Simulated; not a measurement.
# PS: the cost of one run

Computed with an electronic-structure code (DFT PBE, scalar-relativistic, plane waves, PAW, unless a step's input says otherwise).

**1. Starting point**

Symmetry: Cmcm, No. 63, orthorhombic system. The conventional cell has a = 4.308 Å, b = 10.932 Å, c = 4.172 Å, α = 90.00°, β = 90.00°, γ = 90.00°. P (site symmetry m2m) has 7 S at 3.05 to 3.24 Å as nearest neighbours. S (site symmetry m2m) has 2 S at 2.76 Å and 5 P at 3.05 to 3.06 Å as nearest neighbours.

Coordinates:

```
CELL_PARAMETERS angstrom
2.15417 -5.46577 0.00000
2.15417 5.46577 0.00000
0.00000 0.00000 4.17230
ATOMIC_POSITIONS crystal
P 0.86200 0.13800 0.75000
P 0.13800 0.86200 0.25000
S 0.58300 0.41700 0.75000
S 0.41700 0.58300 0.25000
```

This is candidate A: ScGa type (Cmcm, No. 63).

(A quick probe on a coarse mesh, which set the mesh and smearing, is not shown.)

**3. Coarse relaxation (candidate A)**

The input, input.yaml:

```yaml
crystal:
  lattice:
    - [2.1541720747, -5.4657697718, 0.0]
    - [2.1541720747, 5.4657697718, 0.0]
    - [0.0, 0.0, 4.172302452]
  atoms:
    - { symbol: P, position: [0.862, 0.138, 0.75] }
    - { symbol: P, position: [0.138, 0.862, 0.25] }
    - { symbol: S, position: [0.583, 0.417, 0.75] }
    - { symbol: S, position: [0.417, 0.583, 0.25] }
basis:
  ecutwfc: 420
kpoints:
  mp_grid: { grid: [4, 4, 4] }
hamiltonian:
  xc: pbe
scf:
  occupations: { method: gaussian, width: 0.1 }
  lower_state_search: "off"
output:
  forces: true
  stress: true
  eigenvalues: true
relax:
  adjacent_minimum: "off"
  f_tol: 0.04
  max_steps: 70
  cell: { stress_tol: 0.4 }
```

Run with:

```bash
$ dft run input.yaml --threads 1 --pin off --max-ram 2560MiB --backend cpu --events-out ev --progress --plain --runs-dir out
```

**Question.** How long does this run take on 1 thread of Arm Neoverse V2, shared host, and how much memory does it need?

About 20 s, with a peak of 0.35 GiB.
